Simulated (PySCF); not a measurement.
# FeF₅ (-3): ligand-field states

Wanted: ligand-field states for FeF₅ (-3).

Programs: PySCF 2.14.0, with routines of our own; each step states its level. All values are computed. Atoms count from 0.

### Step 1. The starting structure

6 atoms, charge -3, states of the metal's open shell are computed; geometry from: model geometry, bond lengths from ionic radii.

### Step 2. Ligand-field states: state-averaged CASSCF in water

What the job is given:

```
{"job": {"kind": "lf", "basis": {"metal": "x2c-TZVPall", "ligand": "x2c-SVPall"}, "nevpt": true, "solvent": "water"}, "charge": -3, "metal": "Fe", "open_shell": "d6"}
Fe     0.000000     0.000000     0.000000
F      0.000000     0.000000     2.020000
F      1.989312     0.000000    -0.350769
F     -1.989312     0.000000    -0.350769
F      0.000000     1.989312    -0.350769
F     -0.000000    -1.989312    -0.350769
```

Level: state-averaged CASSCF of the metal d shell, SC-NEVPT2 on the averaged canonical orbitals, state-interaction spin-orbit coupling.

Started as:

```bash
OMP_NUM_THREADS=1 python lf_run.py task.json out
```

The driver reads the jobs from task.json and runs them one after another.

Standard output:

```text
basis functions 118, electrons 74, active (6e, 5o)
stage 1: DIIS on the effective Fock matrix, level shift 0.30
cycle   1  E = -1761.1986527958  dE = -1.761e+03  max|g| = 4.270e+00
cycle   2  E = -1766.6141120852  dE = -5.415e+00  max|g| = 1.926e+00
cycle   3  E = -1768.0610591716  dE = -1.447e+00  max|g| = 1.625e+00
cycle   4  E = -1768.8659030358  dE = -8.048e-01  max|g| = 2.074e-01
cycle   5  E = -1768.9055828985  dE = -3.968e-02  max|g| = 1.069e-01
cycle   6  E = -1768.9171150031  dE = -1.153e-02  max|g| = 5.838e-02
cycle   7  E = -1768.9215117905  dE = -4.397e-03  max|g| = 3.039e-02
cycle   8  E = -1768.9224590273  dE = -9.472e-04  max|g| = 1.626e-02
cycle   9  E = -1768.9227761024  dE = -3.171e-04  max|g| = 8.496e-03
cycle  10  E = -1768.9228599692  dE = -8.387e-05  max|g| = 4.173e-03
cycle  11  E = -1768.9228852803  dE = -2.531e-05  max|g| = 1.831e-03
cycle  12  E = -1768.9228942329  dE = -8.953e-06  max|g| = 1.239e-03
cycle  13  E = -1768.9228964745  dE = -2.242e-06  max|g| = 6.963e-04
cycle  14  E = -1768.9228970339  dE = -5.594e-07  max|g| = 4.113e-04
cycle  15  E = -1768.9228972850  dE = -2.511e-07  max|g| = 2.746e-04
cycle  16  E = -1768.9228974208  dE = -1.358e-07  max|g| = 1.732e-04
cycle  17  E = -1768.9228974659  dE = -4.507e-08  max|g| = 8.933e-05
cycle  18  E = -1768.9228974782  dE = -1.230e-08  max|g| = 5.486e-05
cycle  19  E = -1768.9228974822  dE = -4.024e-09  max|g| = 3.110e-05
cycle  20  E = -1768.9228974837  dE = -1.515e-09  max|g| = 1.388e-05
cycle  21  E = -1768.9228974840  dE = -3.017e-10  max|g| = 7.283e-06
converged average energy = -1768.9228974840

 mult deg   label        CASSCF/cm-1   NEVPT2/cm-1
   5   2   5E                  0.0           0.0
   5   1   5B2              1340.7        1371.8
   5   1   5A1              2360.7        2610.5
   5   1   5B1              9641.1       11399.4
   3   2   3E              16724.4       13260.5
   3   1   3A2             19335.8       16310.7
   3   1   3B2             19405.6       16535.1
   3   1   3A2             21005.1       18864.7
   3   2   3E              21761.9       20339.4
   1   1   1A1             24543.3       20442.6
   3   2   3E              22936.0       21299.5
   3   2   3E              24996.9       22096.2
   3   1   3A2             25485.6       22742.1
   3   1   3B2             25110.9       23140.4
   1   2   1E              26976.1       23429.9
   3   1   3B1             24750.8       23472.3
   3   1   3A1             24474.2       23581.3
   3   2   3E              28261.2       25808.4
   3   2   3E              27724.1       26001.7
   3   1   3B1             28429.5       26104.3
   1   1   1B1             30173.4       26798.8
   3   1   3B2             29098.8       26855.6
   3   1   3A1             29165.7       27107.3
   1   1   1B2             30960.4       28298.5
   1   1   1A2             30702.2       28523.2
   3   2   3E              30284.8       28525.5
   1   1   1B2             32829.4       29584.6
   3   1   3A1             32425.2       30600.0
   1   1   1A1             33600.1       30635.9
   1   2   1E              32521.3       30776.7
   3   1   3A2             32334.6       31989.7
   3   1   3B2             35861.6       32115.8
   1   2   1E              34629.4       32150.7
   3   1   3B1             33301.7       32609.9
   3   2   3E              34330.3       32743.9
   3   1   3A2             34711.6       33579.7
   1   1   1B1             35463.6       33892.7
   1   1   1B2             39602.4       34728.7
   1   1   1A2             37256.0       35205.9
   1   1   1A1             37799.4       35730.6
   3   2   3E              38451.4       35986.5
   1   1   1A1             39683.0       38351.8
   3   1   3A1             40896.2       38487.7
   1   2   1E              40666.8       38708.9
   3   1   3B1             41313.3       38867.5
   1   2   1E              44388.2       38946.4
   1   2   1E              40204.8       38956.7
   1   1   1B2             41857.0       39414.3
   1   1   1B1             40745.4       39504.0
   1   1   1A1             44857.8       42425.0
   1   1   1B1             47961.2       43245.6
   1   1   1A1             49162.3       44238.2
   1   2   1E              49866.5       44325.5
   1   1   1B1             52512.3       47415.5
   1   1   1B2             53076.2       48128.2
   1   2   1E              53915.4       49059.4
   1   1   1A2             54893.9       50016.0
   3   2   3E              58717.5       51648.8
   3   2   3E              59353.3       52245.3
   3   1   3B1             60226.2       53505.4

spin-orbit levels / cm-1
      0.00  x2  5E 0.99
     50.48  x1  5E 0.97
     82.29  x1  5E 0.99
    151.40  x2  5E 0.97
    224.18  x1  5E 0.96
    304.38  x1  5E 0.99
    400.14  x2  5E 0.99
   1574.19  x1  5B2 0.99
   1575.36  x1  5B2 0.99
   1616.63  x2  5B2 0.98
   1630.03  x1  5B2 0.97
   2850.65  x1  5A1 0.99
   2850.94  x1  5A1 0.99
   2876.44  x2  5A1 0.98
   2884.78  x1  5A1 0.97
  11615.74  x1  5B1 1.00
  11617.05  x2  5B1 1.00
  11620.92  x1  5B1 1.00
  11620.96  x1  5B1 1.00
  13239.81  x1  3E 0.99
  13277.87  x1  3E 1.00
  13454.74  x2  3E 0.98
  13571.83  x1  3E 0.97
  13708.12  x1  3E 1.00
  16549.44  x2  3A2 0.98
  16591.22  x1  3A2 0.98
  16738.58  x2  3B2 0.99
  16761.26  x1  3B2 0.99
  18891.76  x1  3A2 0.92 1A1 0.07
  19069.46  x2  3A2 0.99
```

Wall time 10 s (1 thread of Arm Neoverse V1, shared host); peak memory 0.3 GiB.

From this job:

```
             quantity     value
spin-orbit constant ζ  403 cm⁻¹
```

Powder susceptibility:

```
T (K)  χT (cm³ K/mol)  μ(eff)
    2           3.083    4.97
    5           3.169    5.03
   10           3.312    5.15
   20           3.556    5.33
   30           3.718    5.45
   50           3.892    5.58
   75           3.984    5.64
  100           4.018    5.67
  150           4.019    5.67
  200           3.993    5.65
  250           3.964    5.63
  300           3.939    5.61
```

### Step 3. Ligand-field states: state-averaged CASSCF (apical angle at 90°) in water

What the job is given:

```
{"job": {"kind": "lf", "basis": {"metal": "x2c-TZVPall", "ligand": "x2c-SVPall"}, "nevpt": true, "solvent": "water", "reuse": true}, "charge": -3, "metal": "Fe", "open_shell": "d6"}
Fe     0.000000     0.000000     0.000000
F      0.000000     0.000000     2.020000
F      2.020000     0.000000     0.000000
F     -2.020000     0.000000     0.000000
F      0.000000     2.020000     0.000000
F     -0.000000    -2.020000     0.000000
```

Level: state-averaged CASSCF of the metal d shell, SC-NEVPT2 on the averaged canonical orbitals, state-interaction spin-orbit coupling.

Standard output:

```text
basis functions 118, electrons 74, active (6e, 5o)
start from the orbitals of the previous structure
stage 1: DIIS on the effective Fock matrix, level shift 0.30
cycle   1  E = -1768.0067572669  dE = -1.768e+03  max|g| = 1.406e+00
cycle   2  E = -1768.8276862353  dE = -8.209e-01  max|g| = 2.922e-01
cycle   3  E = -1768.8936251102  dE = -6.594e-02  max|g| = 8.279e-02
cycle   4  E = -1768.9018981935  dE = -8.273e-03  max|g| = 4.304e-02
cycle   5  E = -1768.9069869256  dE = -5.089e-03  max|g| = 2.172e-02
cycle   6  E = -1768.9075197994  dE = -5.329e-04  max|g| = 1.019e-02
cycle   7  E = -1768.9076948035  dE = -1.750e-04  max|g| = 5.491e-03
cycle   8  E = -1768.9077895125  dE = -9.471e-05  max|g| = 2.965e-03
cycle   9  E = -1768.9078106573  dE = -2.114e-05  max|g| = 2.263e-03
cycle  10  E = -1768.9078163572  dE = -5.700e-06  max|g| = 1.405e-03
cycle  11  E = -1768.9078183519  dE = -1.995e-06  max|g| = 7.917e-04
cycle  12  E = -1768.9078191576  dE = -8.057e-07  max|g| = 4.226e-04
cycle  13  E = -1768.9078193451  dE = -1.874e-07  max|g| = 2.316e-04
cycle  14  E = -1768.9078194432  dE = -9.815e-08  max|g| = 1.290e-04
cycle  15  E = -1768.9078194701  dE = -2.689e-08  max|g| = 7.332e-05
cycle  16  E = -1768.9078194799  dE = -9.805e-09  max|g| = 6.334e-05
cycle  17  E = -1768.9078194843  dE = -4.412e-09  max|g| = 4.144e-05
cycle  18  E = -1768.9078194863  dE = -2.025e-09  max|g| = 3.359e-05
cycle  19  E = -1768.9078194875  dE = -1.167e-09  max|g| = 2.071e-05
cycle  20  E = -1768.9078194880  dE = -4.429e-10  max|g| = 1.499e-05
cycle  21  E = -1768.9078194882  dE = -2.306e-10  max|g| = 1.063e-05
cycle  22  E = -1768.9078194883  dE = -1.173e-10  max|g| = 8.414e-06
converged average energy = -1768.9078194883

 mult deg   label        CASSCF/cm-1   NEVPT2/cm-1
   5   2   5E                  0.0           0.0
   5   1   5A1              2453.7        2541.7
   5   1   5B2              2353.1        2554.3
   3   2   3E              16362.8       12783.4
   5   1   5B1             11068.6       13091.7
   3   1   3B2             18761.5       15462.7
   3   1   3A2             19305.8       16009.4
   3   1   3A2             20636.0       18497.1
   1   1   1A1             23795.7       19625.2
   3   2   3E              21817.4       20384.9
   3   2   3E              22836.8       21124.5
   3   2   3E              24996.5       22031.6
   1   2   1E              26640.1       22980.8
   3   1   3B1             24744.2       23350.5
   3   1   3A2             26279.6       23715.6
   3   1   3B2             25533.5       23804.7
   3   1   3A1             24846.6       23940.7
   3   1   3B1             28357.3       25933.3
   3   2   3E              28179.5       26218.6
   3   2   3E              28599.3       26516.8
   1   1   1B1             30133.4       26591.2
   3   1   3B2             29764.6       27512.6
   3   1   3A1             29717.7       27693.5
   1   1   1A2             30288.5       28140.8
   1   1   1B2             31090.6       28217.3
   3   2   3E              30507.4       28519.1
   1   1   1B2             32527.3       28702.3
   1   2   1E              32513.9       30795.0
   1   1   1A1             33955.0       30878.6
   3   1   3A1             32967.8       31041.6
   1   2   1E              34824.6       32104.3
   3   1   3B2             36368.8       32771.6
   3   1   3A2             33476.7       33393.7
   3   2   3E              35369.7       33710.7
   3   1   3B1             34516.4       34068.1
   1   1   1B1             35726.6       34124.3
   3   1   3A2             35496.3       34366.9
   1   1   1B2             39269.4       34666.1
   1   1   1A1             37856.0       35732.7
   1   1   1A2             37969.6       36027.6
   3   2   3E              39160.7       37090.7
   1   1   1A1             40210.0       38711.8
   1   2   1E              41213.4       39039.5
   1   2   1E              40748.8       39427.0
   1   1   1B1             41281.9       39560.4
   1   2   1E              44773.8       39583.4
   3   1   3A1             42065.1       39934.4
   3   1   3B1             42269.4       40064.5
   1   1   1B2             42653.0       40362.5
   1   1   1A1             45534.7       43320.1
   1   1   1B1             47825.9       43614.9
   1   2   1E              49833.8       44386.3
   1   1   1A1             50282.2       45528.9
   1   1   1B2             53552.6       48636.1
   1   1   1B1             53582.3       48665.3
   1   2   1E              54600.2       49927.7
   1   1   1A2             55855.8       51103.6
   3   2   3E              58804.9       51688.1
   3   2   3E              59031.6       52102.9
   3   1   3B1             60755.4       54134.8

spin-orbit levels / cm-1
      0.00  x2  5E 1.00
     59.24  x1  5E 0.98
     74.63  x1  5E 0.99
    150.11  x2  5E 0.98
    220.30  x1  5E 0.97
    303.33  x1  5E 1.00
    392.53  x2  5E 0.99
   2738.69  x1  5B2 0.94 5A1 0.06
   2743.41  x1  5B2 0.99
   2762.92  x1  5A1 0.67 5B2 0.33
   2769.88  x2  5B2 0.81 5A1 0.19
   2775.47  x1  5A1 0.99
   2800.81  x1  5B2 0.66 5A1 0.32
   2809.30  x2  5A1 0.79 5B2 0.18
   2814.97  x1  5A1 0.91 5B2 0.06
  12748.31  x1  3E 0.99
  12795.28  x1  3E 1.00
  12965.50  x2  3E 0.98
  13084.01  x1  3E 0.96
  13217.73  x1  3E 0.91 5B1 0.08
  13297.76  x1  5B1 1.00
  13299.75  x2  5B1 0.99
  13306.25  x1  5B1 0.98
  13311.24  x1  5B1 0.91 3E 0.08
  15670.37  x2  3B2 0.99
  15694.84  x1  3B2 0.98
  16244.09  x2  3A2 0.99
  16287.45  x1  3A2 0.98
  18479.78  x1  3A2 0.88 1A1 0.11
  18698.94  x2  3A2 0.99
```

Wall time 6.8 s (1 thread of Arm Neoverse V1, shared host); peak memory 0.31 GiB.

Key values:

```
             quantity     value
spin-orbit constant ζ  404 cm⁻¹
```

Powder susceptibility:

```
T (K)  χT (cm³ K/mol)  μ(eff)
    2           3.140    5.01
   20           3.565    5.34
  100           3.987    5.65
  300           3.876    5.57
```

### Step 4. Ligand-field states: state-averaged CASSCF (apical angle at 95°) in water

What the job is given:

```
{"job": {"kind": "lf", "basis": {"metal": "x2c-TZVPall", "ligand": "x2c-SVPall"}, "nevpt": true, "solvent": "water", "reuse": true}, "charge": -3, "metal": "Fe", "open_shell": "d6"}
Fe     0.000000     0.000000     0.000000
F      0.000000     0.000000     2.020000
F      2.012313     0.000000    -0.176055
F     -2.012313     0.000000    -0.176055
F      0.000000     2.012313    -0.176055
F     -0.000000    -2.012313    -0.176055
```

Level: state-averaged CASSCF of the metal d shell, SC-NEVPT2 on the averaged canonical orbitals, state-interaction spin-orbit coupling.

Standard output:

```text
basis functions 118, electrons 74, active (6e, 5o)
start from the orbitals of the previous structure
stage 1: DIIS on the effective Fock matrix, level shift 0.30
cycle   1  E = -1768.6729295676  dE = -1.769e+03  max|g| = 9.443e-01
cycle   2  E = -1768.8977425268  dE = -2.248e-01  max|g| = 1.583e-01
cycle   3  E = -1768.9149993582  dE = -1.726e-02  max|g| = 4.513e-02
cycle   4  E = -1768.9170279615  dE = -2.029e-03  max|g| = 2.293e-02
cycle   5  E = -1768.9183004033  dE = -1.272e-03  max|g| = 1.218e-02
cycle   6  E = -1768.9184478274  dE = -1.474e-04  max|g| = 5.795e-03
cycle   7  E = -1768.9184939803  dE = -4.615e-05  max|g| = 2.532e-03
cycle   8  E = -1768.9185077103  dE = -1.373e-05  max|g| = 1.196e-03
cycle   9  E = -1768.9185103614  dE = -2.651e-06  max|g| = 6.827e-04
cycle  10  E = -1768.9185110172  dE = -6.558e-07  max|g| = 4.096e-04
cycle  11  E = -1768.9185112965  dE = -2.793e-07  max|g| = 2.501e-04
cycle  12  E = -1768.9185113737  dE = -7.723e-08  max|g| = 1.445e-04
cycle  13  E = -1768.9185113956  dE = -2.182e-08  max|g| = 8.549e-05
cycle  14  E = -1768.9185114008  dE = -5.277e-09  max|g| = 5.010e-05
cycle  15  E = -1768.9185114022  dE = -1.366e-09  max|g| = 2.750e-05
cycle  16  E = -1768.9185114026  dE = -4.022e-10  max|g| = 1.553e-05
cycle  17  E = -1768.9185114027  dE = -1.228e-10  max|g| = 8.523e-06
converged average energy = -1768.9185114027

 mult deg   label        CASSCF/cm-1   NEVPT2/cm-1
   5   2   5E                  0.0           0.0
   5   1   5B2              1975.1        2098.0
   5   1   5A1              2449.3        2607.5
   5   1   5B1             10592.8       12504.0
   3   2   3E              16474.6       12933.3
   3   1   3B2             19004.7       15862.9
   3   1   3A2             19315.7       16120.2
   3   1   3A2             20784.3       18641.5
   1   1   1A1             24041.3       19894.4
   3   2   3E              21816.7       20389.7
   3   2   3E              22891.3       21207.1
   3   2   3E              25022.8       22079.1
   1   2   1E              26748.4       23128.4
   3   1   3A2             25997.0       23362.7
   3   1   3B1             24783.9       23438.6
   3   1   3B2             25395.5       23579.4
   3   1   3A1             24748.8       23849.8
   3   1   3B1             28416.0       26022.0
   3   2   3E              28431.6       26060.3
   3   2   3E              28118.5       26395.2
   1   1   1B1             30152.6       26673.2
   3   2   3G              29542.9       27394.9
   1   1   1B2             31059.0       28267.3
   1   1   1A2             30452.9       28292.4
   3   2   3E              30464.2       28551.9
   1   1   1B2             32672.4       29059.3
   1   1   1A1             33844.5       30806.8
   1   2   1E              32538.8       30807.2
   3   1   3A1             32804.1       30906.9
   1   2   1E              34789.8       32163.2
   3   1   3B2             36204.9       32544.4
   3   1   3A2             33120.9       32929.8
   3   2   3E              35047.8       33406.9
   3   1   3B1             34118.7       33572.3
   1   1   1B1             35671.5       34081.0
   3   1   3A2             35265.7       34134.7
   1   1   1B2             39414.1       34696.7
   1   1   1A2             37746.9       35756.7
   1   1   1A1             37883.1       35783.9
   3   2   3E              38946.1       36737.1
   1   1   1A1             40071.0       38623.5
   1   2   1E              41077.6       38980.2
   1   2   1E              40602.3       39295.8
   1   2   1E              44670.9       39393.1
   3   1   3A1             41681.4       39443.6
   1   1   1B1             41164.6       39638.7
   3   1   3B1             41978.4       39676.9
   1   1   1B2             42407.1       40061.5
   1   1   1A1             45346.4       43056.1
   1   1   1B1             47929.3       43507.6
   1   2   1E              49870.9       44387.3
   1   1   1A1             49937.9       45112.7
   1   1   1B1             53226.5       48237.5
   1   1   1B2             53423.3       48502.3
   1   2   1E              54410.0       49665.6
   1   1   1A2             55566.8       50760.2
   3   2   3E              58830.4       51809.4
   3   2   3E              59186.7       52120.1
   3   1   3B1             60590.7       53932.7
   3   1   3A2             62144.6       54978.9

spin-orbit levels / cm-1
      0.00  x2  5E 0.99
     57.17  x1  5E 0.98
     76.94  x1  5E 0.99
    150.96  x2  5E 0.98
    222.40  x1  5E 0.97
    303.27  x1  5E 0.99
    394.34  x2  5E 0.99
   2289.80  x1  5B2 0.99
   2290.78  x1  5B2 0.99
   2326.09  x2  5B2 0.99
   2337.60  x1  5B2 0.99
   2842.13  x1  5A1 0.99
   2842.76  x1  5A1 0.99
   2868.11  x2  5A1 0.98
   2876.48  x1  5A1 0.97
  12711.95  x1  5B1 0.99
  12713.59  x2  5B1 1.00
  12717.20  x1  5B1 0.99
  12717.44  x1  5B1 0.99
  12904.43  x1  3E 0.98
  12946.33  x1  3E 1.00
  13120.73  x2  3E 0.98
  13240.38  x1  3E 0.97
  13377.42  x1  3E 1.00
  16067.37  x2  3B2 0.99
  16090.99  x1  3B2 0.99
  16355.25  x2  3A2 0.99
  16397.71  x1  3A2 0.98
  18638.19  x1  3A2 0.89 1A1 0.10
  18843.71  x2  3A2 0.99
```

Run time: 6.4 s. Hardware: 1 thread of Arm Neoverse V1, shared host; peak memory 0.31 GiB.

From this job:

```
             quantity     value
spin-orbit constant ζ  404 cm⁻¹
```

Powder susceptibility:

```
T (K)  χT (cm³ K/mol)  μ(eff)
    2           3.128    5.00
   20           3.561    5.34
  100           3.992    5.65
  300           3.888    5.58
```

(Part 1 of 2 ends here.)
